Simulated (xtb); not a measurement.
# GFN-FF run of AlBH4S2 (SMILES [AlH2][S]BS)

Wanted: a geometry optimisation of AlBH4S2. 

The calculation is run with xtb 6.7.1.

5 further runs of the same task are left out: 5 set aside as unsound or not needed.

## (1) The structure to begin with

AlBH4S2: 8 atoms, total charge 0, spin state singlet. SMILES: `[AlH2][S]BS`. All atoms were displaced at random from a relaxed shape. The run starts from this shape.

Bond lengths: Al1–S2 2.240 Å, S2–B3 1.883 Å, B3–S4 1.754 Å, Al1–H5 1.537 Å, Al1–H6 1.478 Å, B3–H7 1.028 Å, S4–H8 1.325 Å. Angles: Al1–S2–B3 102.4°, S2–B3–S4 124.7°, S2–Al1–H5 129.3°, S2–Al1–H6 112.9°, S2–B3–H7 114.8°, S4–B3–H7 119.7°, B3–S4–H8 102.3°, H5–Al1–H6 117.0°.

## (2) A geometry optimisation at GFN-FF

struc.xyz

```xyz
8
start
Al    -0.793900     1.363250    -0.204520
S      1.369830     0.789510    -0.280500
B      1.327550    -1.015360     0.255160
S     -0.086450    -2.049660     0.168090
H     -1.968130     0.844480    -1.049740
H     -1.041790     2.562170     0.623310
H      2.161930    -1.334620     0.763950
H     -0.974720    -1.265030    -0.425130
```

Started as:

```
$ xtb --opt lax --uhf 0 --gff -- struc.xyz | tee struc.out
```

Log:

```text
* xtb version 6.7.1
   ID    Z sym.   atoms
    1   13 Al     1
    2   16 S      2, 4
    3    5 B      3
    4    1 H      5-8

           -------------------------------------------------
          |                Calculation Setup                |
           -------------------------------------------------

          program call               : xtb --opt lax --uhf 0 --gff -- struc.xyz
          coordinate file            : struc.xyz
          omp threads                :                     1

          ==================== Thresholds ====================
          CN  :   150.00000
          rep :   500.00000
          disp:  2500.00000
          HB1 :   250.00000
          HB2 :   450.00000

          Pauling EN used:
          Z : 1  EN :  2.20
          Z : 5  EN :  2.04
          Z :13  EN :  1.61
          Z :16  EN :  2.58
          electric field strengths (au): 0.000

           -------------------------------------------------
          |           Force Field Initialization            |
           -------------------------------------------------

          distances ...
          ----------------------------------------
          generating topology and atomic info file ...
          pair mat ...
          computing topology distances matrix with Floyd-Warshall algo ...
          making topology EEQ charges ...
          #fragments for EEQ constrain: 1
          ----------------------------------------
          generating topology and atomic info file ...
          pair mat ...
          computing topology distances matrix with Floyd-Warshall algo ...
          making topology EEQ charges ...
          #fragments for EEQ constrain: 1
          rings ...
          # BATM   22
          # H in HB   4

  atom   neighbors  erfCN metchar sp-hybrid imet pi  qest     coordinates
    1  Al      3    2.78   0.06         2    1    0   0.106   -1.500254    2.576169   -0.386487
    2  S       2    1.93   0.00         2    0    1  -0.097    2.588604    1.491958   -0.530068
    3  B       3    2.78   0.01         2    0    1  -0.016    2.508706   -1.918752    0.482183
[... 4 lines of this table left out ...]
    8  H       1    0.98   0.00         0    0    0   0.066   -1.841954   -2.390560   -0.803379

          #atoms :   8
          #bonds :   7
          #angl  :   8
          #tors  :   7
          #nmol  :   1
          #optfrag :   1
           -------------------------------------------------
          |                   G F N - F F                   |
          |          A general generic force-field          |
          |                  Version 1.0.3                  |
           -------------------------------------------------
          Number of HB bonds (bound hydrogen)     18
          Number of HB bonds (unbound hydrogen)   6
          Number of XB bonds                      0

 E+G (total)                   0 d,  0 h,  0 min,  0.000 sec
 distance/D3 list               ...        0 min,  0.000 sec (  0.532%)
 non bonded repulsion           ...        0 min,  0.000 sec ( 15.423%)
 dCN                            ...        0 min,  0.000 sec (  3.321%)
 EEQ energy and q               ...        0 min,  0.000 sec ( 15.485%)
 D3                             ...        0 min,  0.000 sec ( 17.677%)
 EEQ gradient                   ...        0 min,  0.000 sec (  2.283%)
 bonds                          ...        0 min,  0.000 sec (  6.437%)
 bend and torsion               ...        0 min,  0.000 sec ( 12.198%)
 bonded ATM                     ...        0 min,  0.000 sec (  4.258%)
 HB/XB (incl list setup)        ...        0 min,  0.000 sec ( 18.079%)

         :::::::::::::::::::::::::::::::::::::::::::::::::::::
         ::                     SUMMARY                     ::
         :::::::::::::::::::::::::::::::::::::::::::::::::::::
         :: total energy              -0.633322643282 Eh    ::
         :: gradient norm              0.115921244180 Eh/a0 ::
         ::.................................................::
         :: bond energy               -0.657782820976 Eh    ::
         :: angle energy               0.002207391815 Eh    ::
         :: torsion energy             0.000706687072 Eh    ::
         :: repulsion energy           0.035868596655 Eh    ::
         :: electrostat energy        -0.009521225537 Eh    ::
         :: dispersion energy         -0.004314657439 Eh    ::
         :: HB energy                 -0.000000051538 Eh    ::
         :: XB energy                  0.000000000000 Eh    ::
         :: bonded atm energy         -0.000486563335 Eh    ::
         :: external energy            0.000000000000 Eh    ::
         :: add. restraining           0.000000000000 Eh    ::
         :: total charge              -0.000000000000 e     ::
         :::::::::::::::::::::::::::::::::::::::::::::::::::::

[... 26 lines left out ...]
          :   energy convergence         0.2000000E-04 Eh   :
          :   grad. convergence          0.2500000E-02 Eh/α :
[... 20 lines left out ...]
 * total energy  :    -0.6333226 Eh     change        0.0000000E+00 Eh
[... 8 lines left out ...]
 * total energy  :    -0.6438524 Eh     change       -0.1052980E-01 Eh
[... 8 lines left out ...]
 * total energy  :    -0.6480384 Eh     change       -0.4185912E-02 Eh
[... 8 lines left out ...]
 * total energy  :    -0.6486392 Eh     change       -0.6008337E-03 Eh
[... 8 lines left out ...]
 * total energy  :    -0.6488856 Eh     change       -0.2463884E-03 Eh
[... 8 lines left out ...]
 * total energy  :    -0.6492464 Eh     change       -0.3607824E-03 Eh
[... 8 lines left out ...]
 * total energy  :    -0.6493902 Eh     change       -0.1438363E-03 Eh
[... 8 lines left out ...]
 * total energy  :    -0.6494738 Eh     change       -0.8361275E-04 Eh
[... 8 lines left out ...]
 * total energy  :    -0.6495447 Eh     change       -0.7083876E-04 Eh
[... 8 lines left out ...]
 * total energy  :    -0.6495791 Eh     change       -0.3440313E-04 Eh
[... 4 lines left out ...]
........................................................................
.............................. CYCLE   11 ..............................
........................................................................
     iter. time                 ...        0 min,  0.000 sec
 * total energy  :    -0.6495964 Eh     change       -0.1738102E-04 Eh
   gradient norm :     0.0019403 Eh/α   predicted    -0.1227563E-04 ( -29.37%)
   displ. norm   :     0.0715750 α      lambda       -0.2024331E-04
   maximum displ.:     0.0409928 α      in ANC's #6, #5, #2, ...

   *** GEOMETRY OPTIMIZATION CONVERGED AFTER 11 ITERATIONS ***

------------------------------------------------------------------------
 total energy gain   :        -0.0162738 Eh      -10.2120 kcal/mol
 total RMSD          :         0.5355608 a0        0.2834 Å
 total power (kW/mol):        -3.8842577 (step)-6325.6515 (real)
------------------------------------------------------------------------

 ANCopt (total)                0 d,  0 h,  0 min,  0.007 sec
 optimizer setup                ...        0 min,  0.000 sec (  1.970%)
 model hessian                  ...        0 min,  0.000 sec (  1.669%)
 ANC generation                 ...        0 min,  0.000 sec (  2.841%)
 coordinate transformation      ...        0 min,  0.000 sec (  1.016%)
 single point calculation       ...        0 min,  0.001 sec ( 18.900%)
 optimization log               ...        0 min,  0.001 sec (  9.831%)
 hessian update                 ...        0 min,  0.000 sec (  0.933%)
 rational function              ...        0 min,  0.001 sec ( 12.333%)

================
 final structure:
================
8
 xtb: 6.7.1
Al          -0.80414417880805        1.73502433114362       -0.37353313944010
S            1.09221392753031        0.63838094130514       -0.16930664074212
B            1.30156759769118       -1.08852198837177        0.27739785043661
[... 4 lines of this table left out ...]
H           -0.80891134646170       -1.44721372980009       -0.33986426220180

 Bond Distances (Angstroems)
 ---------------------------
Al1-S2=2.2001        Al1-H5=1.5995        Al1-H6=1.5993        S2-Al1=2.2001        S2-B3=1.7960         B3-S2=1.7960
B3-S4=1.7901         B3-H7=1.1656         S4-B3=1.7901         S4-H8=1.3415         H5-Al1=1.5995        H6-Al1=1.5993
H7-B3=1.1656         H8-S4=1.3415
 B  H  Rav=1.1656 sigma=0.0000  Rmin=1.1656  Rmax=1.1656     1
 Al H  Rav=1.5994 sigma=0.0001  Rmin=1.5993  Rmax=1.5995     2
 S  H  Rav=1.3415 sigma=0.0000  Rmin=1.3415  Rmax=1.3415     1
 S  B  Rav=1.7931 sigma=0.0029  Rmin=1.7901  Rmax=1.7960     2
 S  Al Rav=2.2001 sigma=0.0000  Rmin=2.2001  Rmax=2.2001     1

 selected bond angles (degree)
 --------------------
H5-Al1-S2=116.84               H6-Al1-S2=118.52               H6-Al1-H5=118.78               B3-S2-Al1=127.07
S4-B3-S2=125.48                H7-B3-S2=117.88                H7-B3-S4=116.64                H8-S4-B3= 89.52

 selected dihedral angles (degree)
 ---------------------------------
B3-S2-Al1-H5=317.07           B3-S2-Al1-H6=109.82           S4-B3-S2-Al1= 17.08           H7-B3-S2-Al1=197.59
H8-S4-B3-S2=  5.67            H8-S4-B3-H7=185.16
           -------------------------------------------------
          |                Final Singlepoint                |
           -------------------------------------------------
         :::::::::::::::::::::::::::::::::::::::::::::::::::::
         ::                     SUMMARY                     ::
         :::::::::::::::::::::::::::::::::::::::::::::::::::::
         :: total energy              -0.649596435164 Eh    ::
         :: gradient norm              0.001942349335 Eh/a0 ::
         ::.................................................::
         :: bond energy               -0.661579448204 Eh    ::
         :: angle energy               0.001030861307 Eh    ::
         :: torsion energy             0.000162507731 Eh    ::
         :: repulsion energy           0.024607410691 Eh    ::
         :: electrostat energy        -0.009465506404 Eh    ::
         :: dispersion energy         -0.004145675673 Eh    ::
         :: HB energy                 -0.000000301086 Eh    ::
         :: XB energy                  0.000000000000 Eh    ::
         :: bonded atm energy         -0.000206283526 Eh    ::
         :: external energy            0.000000000000 Eh    ::
         :: add. restraining           0.000000000000 Eh    ::
         :: total charge               0.000000000000 e     ::
         :::::::::::::::::::::::::::::::::::::::::::::::::::::

           -------------------------------------------------
          |                Property Printout                |
           -------------------------------------------------

molecular dipole:
                 x           y           z       tot (Debye)
 q only:       -0.333       0.551      -0.090       1.652
           -------------------------------------------------
          |                Geometry Summary                 |
           -------------------------------------------------

      molecular mass/u    :      105.9539044
   center of mass at/Å    :        0.2496454      -0.1747332      -0.0518582
  moments of inertia/u·Å² :        0.7644188E+02   0.3070799E+03   0.3779578E+03
rotational constants/cm⁻¹ :        0.2205287E+00   0.5489656E-01   0.4460189E-01

 * 7 selected distances

     #   Z          #   Z                                           value/Å
     1  13 Al       2  16 S                                       2.2001159 (max)
     2  16 S        3   5 B                                       1.7959867
     3   5 B        4  16 S                                       1.7901286
     1  13 Al       5   1 H                                       1.5994828
     1  13 Al       6   1 H                                       1.5992769
     3   5 B        7   1 H                                       1.1656217 (min)
     4  16 S        8   1 H                                       1.3414770

 * 5 distinct bonds (by element types)

   Z      Z             #   av. dist./Å        max./Å        min./Å
   1 H    5 B           1     1.1656217     1.1656217     1.1656217
   1 H   13 Al          2     1.5993798     1.5994828     1.5992769
   1 H   16 S           1     1.3414770     1.3414770     1.3414770
   5 B   16 S           2     1.7930576     1.7959867     1.7901286
  13 Al  16 S           1     2.2001159     2.2001159     2.2001159

optimized geometry written to: xtbopt.xyz

           -------------------------------------------------
          | TOTAL ENERGY               -0.649596435164 Eh   |
          | GRADIENT NORM               0.001942349335 Eh/α |
           -------------------------------------------------
########################################################################
[WARNING] Runtime exception occurred
-1- gfnff_setup: Could not read topology file.
########################################################################

------------------------------------------------------------------------
------------------------------------------------------------------------
 total:
 * wall-time:     0 d,  0 h,  0 min,  0.024 sec
 *  cpu-time:     0 d,  0 h,  0 min,  0.012 sec
 * ratio c/w:     0.525 speedup
 SCF:
 * wall-time:     0 d,  0 h,  0 min,  0.001 sec
 *  cpu-time:     0 d,  0 h,  0 min,  0.001 sec
 * ratio c/w:     0.998 speedup
 ANC optimizer:
 * wall-time:     0 d,  0 h,  0 min,  0.012 sec
 *  cpu-time:     0 d,  0 h,  0 min,  0.006 sec
 * ratio c/w:     0.518 speedup
```

Standard error:

```text
normal termination of xtb
```

It also wrote xtbopt.xyz:

```text
8
 energy: -0.649596435164 gnorm: 0.001942349335 xtb: 6.7.1
Al          -0.80414417880805        1.73502433114362       -0.37353313944010
S            1.09221392753031        0.63838094130514       -0.16930664074212
B            1.30156759769118       -1.08852198837177        0.27739785043661
S            0.02134930259775       -2.33853778721666        0.22206890050572
H           -1.99674321875282        0.98109424608603       -1.12695314271084
H           -1.16419214709043        2.84768779055201        0.71735249730536
H            2.35318006329408       -1.43317380369842        0.64345793684764
H           -0.80891134646170       -1.44721372980009       -0.33986426220180
```

It took 0.12 s on 1 thread of Intel Xeon at 2.50GHz (Skylake/Cascade Lake), shared host.

The path in brief:

```
step  energy from the first frame kept (eV)
   0                                 0.0000
   1                                -0.2865
   2                                -0.4004
   3                                -0.4168
   4                                -0.4235
   5                                -0.4333
   6                                -0.4372
   7                                -0.4395
   8                                -0.4414
   9                                -0.4424
  10                                -0.4428
```

After the run. Bond lengths: Al1–S2 2.200 Å, S2–B3 1.796 Å, B3–S4 1.790 Å, Al1–H5 1.599 Å, Al1–H6 1.599 Å, B3–H7 1.166 Å, S4–H8 1.341 Å. Angles: Al1–S2–B3 127.1°, S2–B3–S4 125.5°, S2–Al1–H5 116.8°, S2–Al1–H6 118.5°, S2–B3–H7 117.9°, S4–B3–H7 116.6°, B3–S4–H8 89.5°, H5–Al1–H6 118.8°.

## (3) Summary of results

At GFN-FF:

| quantity | value |
| --- | --- |
| steric energy (arbitrary zero) | -0.64960 Eh |
| dipole moment (from atomic charges) | 1.65 D |
| dispersion energy | -10.88 kJ/mol |

**Reading.** At the final geometry: Bond lengths: Al1–S2 2.200 Å, S2–B3 1.796 Å, B3–S4 1.790 Å, Al1–H5 1.599 Å, Al1–H6 1.599 Å, B3–H7 1.166 Å, S4–H8 1.341 Å. Angles: Al1–S2–B3 127.1°, S2–B3–S4 125.5°, S2–Al1–H5 116.8°, S2–Al1–H6 118.5°, S2–B3–H7 117.9°, S4–B3–H7 116.6°, B3–S4–H8 89.5°, H5–Al1–H6 118.8°. The optimisation took 11 steps and changed the energy by -0.443 eV.
